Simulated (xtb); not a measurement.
**triplet CH5FSi2 at GFN1-xTB**


Program for the calculation: xtb 6.7.1.

1 further run of the same task is left out (set aside as unsound or not needed).

## 1. Starting point

CH5FSi2 has 9 atoms, charge 0, and is taken as a triplet. Geometry: optimised at GFN2-xTB.

Bond lengths: F1–Si2 1.656 Å, Si2–C3 2.000 Å, C3–Si4 1.826 Å, Si2–H5 1.493 Å, C3–H6 1.087 Å, C3–H7 1.087 Å, Si4–H8 1.451 Å, Si4–H9 1.453 Å. Some angles: F1–Si2–C3 97.4°, Si2–C3–Si4 100.4°, F1–Si2–H5 95.4°, C3–Si2–H5 100.1°, Si2–C3–H6 109.5°, Si2–C3–H7 108.2°, Si4–C3–H6 114.4°, Si4–C3–H7 115.2°, C3–Si4–H8 123.7°, C3–Si4–H9 121.2°.

## 2. Energy and gradient at GFN1-xTB

Contents of input.inp:

```
$chrg 0
$spin 2
$end
```

Contents of start.xyz:

```xyz
9

F     -0.68636    -0.19845    -2.13569
Si    -0.06596     1.10051    -1.31614
C      1.01608     0.07132     0.01401
Si    -0.31644    -0.65455     1.02972
H     -1.29582     1.35838    -0.51008
H      1.67072     0.75142     0.55275
H      1.62737    -0.64586    -0.52701
H     -1.04160    -1.85760     0.66600
H     -0.81939     0.02852     2.20933
```

Command:

```
$ xtb --grad --gfn 1 --input input.inp -- start.xyz > run.log
```

Log:

```text
* xtb version 6.7.1
[...]
          :  # basis functions                  38          :
[...]
          :  # electrons                        24          :
[...]
          :  Hamiltonian                  GFN1-xTB          :
[...]
          :  net charge                          0          :
          :  unpaired electrons                  2          :
[...]
   *** convergence criteria satisfied after 10 iterations ***
[...]
         ::                     SUMMARY                     ::
         :::::::::::::::::::::::::::::::::::::::::::::::::::::
         :: total energy             -13.535709826315 Eh    ::
         :: gradient norm              0.067209718840 Eh/a0 ::
         :: HOMO-LUMO gap              1.149588039532 eV    ::
         ::.................................................::
         :: SCC energy               -13.624678564385 Eh    ::
         :: -> electrostatic           0.018221311367 Eh    ::
         :: repulsion energy           0.092166176495 Eh    ::
         :: dispersion energy         -0.003197438425 Eh    ::
         :: halogen bond corr.         0.000000000000 Eh    ::
         :: add. restraining           0.000000000000 Eh    ::
         :: total charge              -0.000000000000 e     ::
         :::::::::::::::::::::::::::::::::::::::::::::::::::::
[...]
        13        1.0000           -0.2677069              -7.2847 (HOMO)
        14                         -0.2254603              -6.1351 (LUMO)
[...]
     #   Z sym  total        # sym  WBO       # sym  WBO       # sym  WBO
 ---------------------------------------------------------------------------
     1   9 F    1.286 --     2 Si   1.231
     2  14 Si   3.440 --     1 F    1.231     3 C    0.943     5 H    0.899
                             4 Si   0.286
     3   6 C    3.956 --     4 Si   1.061     2 Si   0.943     6 H    0.908
                             7 H    0.900
     4  14 Si   3.376 --     3 C    1.061     9 H    0.919     8 H    0.917
                             2 Si   0.286
     5   1 H    1.019 --     2 Si   0.899
     6   1 H    1.010 --     3 C    0.908
     7   1 H    1.005 --     3 C    0.900
     8   1 H    0.998 --     4 Si   0.917
     9   1 H    0.999 --     4 Si   0.919
 ---------------------------------------------------------------------------
[...]
          | TOTAL ENERGY              -13.535709826315 Eh   |
          | GRADIENT NORM               0.067209718840 Eh/α |
          | HOMO-LUMO GAP               1.149588039532 eV   |
           -------------------------------------------------
[...]
```

Standard error:

```text
normal termination of xtb
```

It took 0.029 s on 1 thread of Intel Xeon 6975P-C (Granite Rapids), shared host.

## 3. Energy and gradient at GFN1-xTB (ddCOSMO acetonitrile)

Contents of .CHRG:

```
0
```

Contents of .UHF:

```
2
```

Contents of input.xyz:

```xyz
9

F     -0.68636    -0.19845    -2.13569
Si    -0.06596     1.10051    -1.31614
C      1.01608     0.07132     0.01401
Si    -0.31644    -0.65455     1.02972
H     -1.29582     1.35838    -0.51008
H      1.67072     0.75142     0.55275
H      1.62737    -0.64586    -0.52701
H     -1.04160    -1.85760     0.66600
H     -0.81939     0.02852     2.20933
```

Command:

```
$ xtb input.xyz --grad --cosmo acetonitrile --gfn 1 | tee xtb.out
```

Log (excerpt; [...] marks lines left out):

```text
* xtb version 6.7.1
[...]
      * Solvation model:               COSMO
        Solvent                        acetonitrile
[...]
        Solvent mass                       4.1050E+01 g/mol
[...]
          :  # basis functions                  38          :
[...]
          :  # electrons                        24          :
[...]
          :  Hamiltonian                  GFN1-xTB          :
[...]
          :  net charge                          0          :
          :  unpaired electrons                  2          :
[...]
   *** convergence criteria satisfied after 11 iterations ***
[...]
         ::                     SUMMARY                     ::
         :::::::::::::::::::::::::::::::::::::::::::::::::::::
         :: total energy             -13.561021029778 Eh    ::
         :: total w/o Gsasa/hb       -13.540042797456 Eh    ::
         :: gradient norm              0.060838644462 Eh/a0 ::
         :: HOMO-LUMO gap              1.236503087450 eV    ::
         ::.................................................::
         :: SCC energy               -13.649989767849 Eh    ::
         :: -> electrostatic           0.022213550524 Eh    ::
         :: -> Gsolv                  -0.026245350387 Eh    ::
         ::    -> Gelec               -0.005267118065 Eh    ::
         ::    -> Gsasa               -0.020978232322 Eh    ::
         ::    -> Ghb                  0.000000000000 Eh    ::
         ::    -> Gshift               0.000000000000 Eh    ::
         :: repulsion energy           0.092166176495 Eh    ::
         :: dispersion energy         -0.003197438425 Eh    ::
         :: halogen bond corr.         0.000000000000 Eh    ::
[...]
        13        1.0000           -0.2714847              -7.3875 (HOMO)
        14                         -0.2260440              -6.1510 (LUMO)
[...]
          | TOTAL ENERGY              -13.561021029778 Eh   |
          | GRADIENT NORM               0.060838644462 Eh/α |
          | HOMO-LUMO GAP               1.236503087450 eV   |
           -------------------------------------------------
[...]
```

Standard error:

```text
normal termination of xtb
```

Run time: 0.11 s. Hardware: 1 thread of Intel Xeon 6975P-C (Granite Rapids), shared host.

## 4. What came out

Level: GFN1-xTB.

| quantity | value |
| --- | --- |
| gas phase: total energy | -13.53571 Eh |
| gas phase: dipole moment | 3.47 D |
| gas phase: HOMO energy (partly filled) | -7.28 eV |
| gas phase: LUMO energy | -6.14 eV |
| gas phase: dispersion energy | -8.39 kJ/mol |
| gas phase: largest force on an atom | 2.053 eV/Å |
| ddCOSMO, acetonitrile: total energy | -13.56102 Eh |
| ddCOSMO, acetonitrile: dipole moment | 3.94 D |
| ddCOSMO, acetonitrile: HOMO energy (partly filled) | -7.39 eV |
| ddCOSMO, acetonitrile: LUMO energy | -6.15 eV |
| ddCOSMO, acetonitrile: dispersion energy | -8.39 kJ/mol |
| ddCOSMO, acetonitrile: solvent term in the energy | -68.9 kJ/mol |
| ddCOSMO, acetonitrile: largest force on an atom | 2.058 eV/Å |
| energy change from gas to solvent at fixed shape | -0.689 eV |

In words: The solvent model (ddCOSMO, acetonitrile) lowers the energy by 0.69 eV (−15.9 kcal/mol) at the same shape. Mulliken charges (gas phase) run from -0.26 on F1 to +0.37 on Si2.
